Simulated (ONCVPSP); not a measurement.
**H: generating and testing an ONCV potential**

Aim: build the potential from the settings below, then test how well it stands in for the atom: other configurations, scattering, ghost states and the plane-wave cutoff that it needs.

Program: ONCVPSP 4.0.1. Reference atom: PBE, scalar-relativistic, spherical and spin-unpolarised. All values are calculated.

## (1) The atom and the settings

The settings as typed:

```
element                 : hydrogen (H, Z = 1)
type                    : optimised norm-conserving Vanderbilt (ONCV)
frozen core             : none
valence charge          : 1
reference configuration : 1s1
partial waves           : 1s: rc 0.90 bohr, ncon 5, nbas 9, qcut 6.4 1/bohr, 2 projectors, debl 3.1 Ha; p scattering state at 0.32 Ha: rc 0.80 bohr, ncon 4, nbas 9, qcut 12 1/bohr, 2 projectors, debl 2.2 Ha
local potential         : polynomial inside 0.75 bohr (lpopt 3, dvloc0 0 Ha)
core correction         : not asked for
```

## (2) The generation run

Contents of H.dat:

```
# ATOM AND REFERENCE CONFIGURATION
# atsym  z   nc   nv     iexc    psfile
  H 1.00    0    1        4      upf
#
#   n    l    f
    1    0    1.00
#
# PSEUDOPOTENTIAL AND OPTIMIZATION
# lmax
    1
#
#   l,   rc,      ep,       ncon, nbas, qcut
    0    0.90    0.00    5    9    6.40
    1    0.80    0.32    4    9   12.00
#
# LOCAL POTENTIAL
# lloc, lpopt,  rc(5),   dvloc0
    4    3    0.75    0.00
#
# VANDERBILT-KLEINMAN-BYLANDER PROJECTORs
# l, nproj, debl
    0    2    3.10
    1    2    2.20
#
# MODEL CORE CHARGE
# icmod, fcfact, rcfact
    0    0.00    0.00
#
# LOG DERIVATIVE ANALYSIS
# epsh1, epsh2, depsh
   -2.00    5.00    0.02
#
# OUTPUT GRID
# rlmax, drl
    6.00    0.01
#
# TEST CONFIGURATIONS
# ncnf
    1
# nvcnf
#   n    l    f
    1
    1    0    0.50
#
```

Started as:

```bash
oncvpsp.x < H.dat > H.out
```

What the program wrote to H.out (without the consistency checks and plot data):

```text
ONCVPSP  (Optimized Norm-Conservinng Vanderbilt PSeudopotential)
scalar-relativistic version 4.0.1

#   n    l    f        energy (Ha)
    1    0    1.00    -2.3860194E-01

Reference configufation results
  iterations    22
  all-electron total energy (Ha)   -4.58934602D-01

Begin loop to  construct optimized pseudo wave functions
and semi-local pseudopoentials for all angular momenta

   Wellstate for l =  0  n =  3
     eigenvalue =   2.8614
     asymptotic potential =   3.3614
     half-point radius =  2.7020

Calculating optimized projector #   1

 for l=   0

    Fraction of norm inside rc  0.244862
    Optimizing pswf for qcut=   6.42 a_B^-1,  ecut=  20.61 Ha
    Residual kinetic energy error=  1.02D-03 Ha

    Energy error per electron        Cutoff
         Ha          eV             Ha
         0.01000     0.27211        9.52
         0.00100     0.02721       20.74
         0.00010     0.00272      129.05
         0.00001     0.00027      259.84

Calculating optimized projector #   2

 for l=   0

    Fraction of norm inside rc  0.087937
    Optimizing pswf for qcut=   6.42 a_B^-1,  ecut=  20.61 Ha
    Residual kinetic energy error=  2.07D-03 Ha

    Energy error per electron        Cutoff
         Ha          eV             Ha
         0.01000     0.27211       12.65
         0.00100     0.02721       24.04
         0.00010     0.00272       51.51
         0.00001     0.00027      138.40

   Wellstate for l =  1  n =  2
     eigenvalue =   0.3200
     asymptotic potential =   0.8200
     half-point radius =  4.2617

   Wellstate for l =  1  n =  3
     eigenvalue =   2.5200
     asymptotic potential =   3.0200
     half-point radius =  2.4779

Calculating optimized projector #   1

 for l=   1

    Fraction of norm inside rc  0.007458
    Optimizing pswf for qcut=  11.99 a_B^-1,  ecut=  71.85 Ha
    Residual kinetic energy error=  9.67D-09 Ha

    Energy error per electron        Cutoff
         Ha          eV             Ha
         0.01000     0.27211        1.64
         0.00100     0.02721        4.22
         0.00010     0.00272       11.01
         0.00001     0.00027       24.04

Calculating optimized projector #   2

 for l=   1

    Fraction of norm inside rc  0.053334
    Optimizing pswf for qcut=  11.99 a_B^-1,  ecut=  71.85 Ha
    Residual kinetic energy error=  1.42D-07 Ha

    Energy error per electron        Cutoff
         Ha          eV             Ha
         0.01000     0.27211        6.66
         0.00100     0.02721       12.21
         0.00010     0.00272       26.92
         0.00001     0.00027       43.94

Construct Vanderbilt / Kleinmman-Bylander projectors

B matrix Hermiticity error, ll=   0
   1   2   -6.1346E-05

  Orthonormal projector coefficients -6.3677E+00 -1.5249E+00

B matrix Hermiticity error, ll=   1
   1   2    5.4702E-06

  Orthonormal projector coefficients -1.2547E+00 -2.3541E-01

Pseudoatom total energy   -0.458756

Diagnostic tests using Vanderbilt-Kleinman-Bylander pseudopotentials
  1 or more projectors used as specified by nproj input data

   l    rcore       rmatch      e in        delta e   norm test  slope test

   0   0.9004558   0.9277956  -0.2386019  -0.0000030   1.0000088   0.9999986
   0   0.9004558   0.9277956   2.8613981  -0.0000029   1.0001038   1.0001038

   1   0.8037126   0.8281151   0.3200000  -0.0000420   1.0000513   1.0000513
   1   0.8037126   0.8281151   2.5200000  -0.0000200   1.0000747   1.0000747

 Testing for bound ghosts
   n   l    E NL Schr. Eq   E Basis Diag.   E Cutoff

   1   0       -0.238605       -0.100178    427.76

 Testing for highly-localized positive-energy ghosts
       l    <radius>/rc     E Basis Diag.   E Cutoff

Test configuration 0

   n   l     f        eae           eps        diff
   1   0  1.0000   -0.23860194   -0.23860494   -3.00D-06

    Total energies and differences
      AE_ref= -4.58934602D-01  AE_tst= -4.58934602D-01  dif=  0.00D+00
      PS_ref= -4.58756077D-01  PS_tst= -4.58756077D-01  dif= -5.83D-15
      PSP excitation error=  5.83D-15

Test configuration 1

   n   l     f        eae           eps        diff
   1   0  0.5000   -0.46601318   -0.46589951    1.14D-04

    Total energies and differences
      AE_ref= -4.58934602D-01  AE_tst= -2.83946893D-01  dif=  1.75D-01
      PS_ref= -4.58756077D-01  PS_tst= -2.83788611D-01  dif=  1.75D-01
      PSP excitation error=  2.02D-05
```

Wall time 2.3 s (1 thread of AMD EPYC 9R14, shared host).

All-electron and pseudo partial waves u(r) = r·R(r), from the program's wave files:

| r (bohr) | 1s AE | 1s PS |
| --- | --- | --- |
| 0.045 | 0.0825 | 0.0681 |
| 0.090 | 0.1578 | 0.1359 |
| 0.135 | 0.2260 | 0.2023 |
| 0.180 | 0.2878 | 0.2661 |
| 0.225 | 0.3436 | 0.3259 |
| 0.270 | 0.3938 | 0.3809 |
| 0.315 | 0.4389 | 0.4313 |
| 0.360 | 0.4792 | 0.4773 |
| 0.405 | 0.5150 | 0.5189 |
| 0.450 | 0.5468 | 0.5553 |
| 0.495 | 0.5747 | 0.5857 |
| 0.540 | 0.5992 | 0.6099 |
| 0.585 | 0.6204 | 0.6289 |
| 0.630 | 0.6387 | 0.6440 |
| 0.675 | 0.6543 | 0.6569 |
| 0.720 | 0.6673 | 0.6682 |
| 0.765 | 0.6780 | 0.6782 |
| 0.810 | 0.6867 | 0.6867 |
| 0.855 | 0.6933 | 0.6933 |
| 0.900 | 0.6982 | 0.6982 |
| 0.945 | 0.7015 | 0.7015 |
| 0.990 | 0.7032 | 0.7032 |
| 1.035 | 0.7037 | 0.7037 |
| 1.080 | 0.7028 | 0.7028 |
| 1.125 | 0.7009 | 0.7009 |
| 1.170 | 0.6979 | 0.6979 |

## (3) The configuration tests of the same run

The tests as a table, with energies relative to 1s1.

| valence configuration | charge | ΔE all-electron (eV) | error AE − PS (meV) |
| --- | --- | --- | --- |
| 1s0.5 | +0.5 | 4.762 | +0.5 |

## (4) Logarithmic derivatives

Taken from the files of the generation run. The phase is arctan(r·R′/R) of the radial function R, unwrapped, with energies in Ha. A pole is an energy at which the radial function vanishes at the test radius. The pseudo phase is shifted by a multiple of π to meet the all-electron one at the reference energy. Levels narrower than the energy grid can be missing from the poles. The last column is the largest difference on the grid between −0.5 and +0.5 Ha.

| channel | radius (bohr) | reference (Ha) | poles AE | poles PS | window around the reference with phases within 0.05 rad (Ha) | largest difference near zero (rad) |
| --- | --- | --- | --- | --- | --- | --- |
| s | 0.91 | -0.24 | 3.40 | 3.40 | the whole range | 0.000 |
| p | 0.81 | 0.32 | none | none | the whole range | 0.000 |

Phases (rad) along the scan:

| E (Ha) | s AE | s PS | p AE | p PS |
| --- | --- | --- | --- | --- |
| -1.98 | 0.312 | 0.312 | 0.873 | 0.873 |
| -1.62 | 0.119 | 0.119 | 0.832 | 0.832 |
| -1.26 | -0.102 | -0.102 | 0.787 | 0.787 |
| -0.90 | -0.337 | -0.337 | 0.735 | 0.735 |
| -0.54 | -0.562 | -0.562 | 0.676 | 0.676 |
| -0.18 | -0.760 | -0.760 | 0.609 | 0.609 |
| 0.18 | -0.924 | -0.924 | 0.532 | 0.532 |
| 0.54 | -1.057 | -1.057 | 0.445 | 0.445 |
| 0.90 | -1.164 | -1.164 | 0.347 | 0.347 |
| 1.26 | -1.252 | -1.252 | 0.236 | 0.236 |
| 1.62 | -1.325 | -1.325 | 0.115 | 0.115 |
| 1.98 | -1.388 | -1.388 | -0.014 | -0.014 |
| 2.34 | -1.442 | -1.442 | -0.149 | -0.149 |
| 2.70 | -1.489 | -1.489 | -0.284 | -0.284 |
| 3.06 | -1.533 | -1.533 | -0.415 | -0.415 |
| 3.42 | -1.573 | -1.573 | -0.538 | -0.538 |
| 3.78 | -1.612 | -1.612 | -0.650 | -0.650 |
| 4.14 | -1.649 | -1.649 | -0.752 | -0.752 |
| 4.50 | -1.687 | -1.687 | -0.841 | -0.841 |
| 4.86 | -1.725 | -1.725 | -0.920 | -0.920 |

## (5) Convergence and ghost test

From the same output: the cutoffs (Ha) at which the residual kinetic energy of the hardest occupied pseudo-wave falls to 1 and 0.1 mHa per electron are 21 Ha and 129 Ha.

The program's own ghost test: no bound ghost flagged; no localised positive-energy state flagged.

Cutoff (Ha) at which the first wave of each channel reaches a given error (Ha per electron):

| error | s | p |
| --- | --- | --- |
| 1.0e-02 | 9.5 | 1.6 |
| 3.2e-03 | 14.8 | 2.6 |
| 1.0e-03 | 20.7 | 4.2 |
| 3.2e-04 | 42.4 | 7.0 |
| 1.0e-04 | 129.1 | 11.0 |
| 3.2e-05 | 232.1 | 16.6 |
| 1.0e-05 | 259.8 | 24.0 |

## (6) Results

| quantity | value |
| --- | --- |
| cutoffs for 1 and 0.1 mHa per electron, occupied waves | 21 Ha and 129 Ha |
| bound ghosts | none found |
| GHOST(+) flags | none at low energy |
| largest test error (AE − PS) | +0.5 meV, for 1s0.5 |
| largest phase difference near zero energy, channels read | 0.000 rad |

**Reading.** The worst unpolarised test, 1s0.5, is off by 0.5 meV on 4.8 eV; by total energies transferability rates as very good. The potential is of middling hardness: the looser tolerance needs 21 Ha. The tighter tolerance needs 129 Ha, and converged work needs a cutoff nearer that. It is free of bound ghosts as far as tested. Near zero energy the phases of the channels with partial waves agree within 0.001 rad. All of this concerns the isolated atom, not yet a solid.
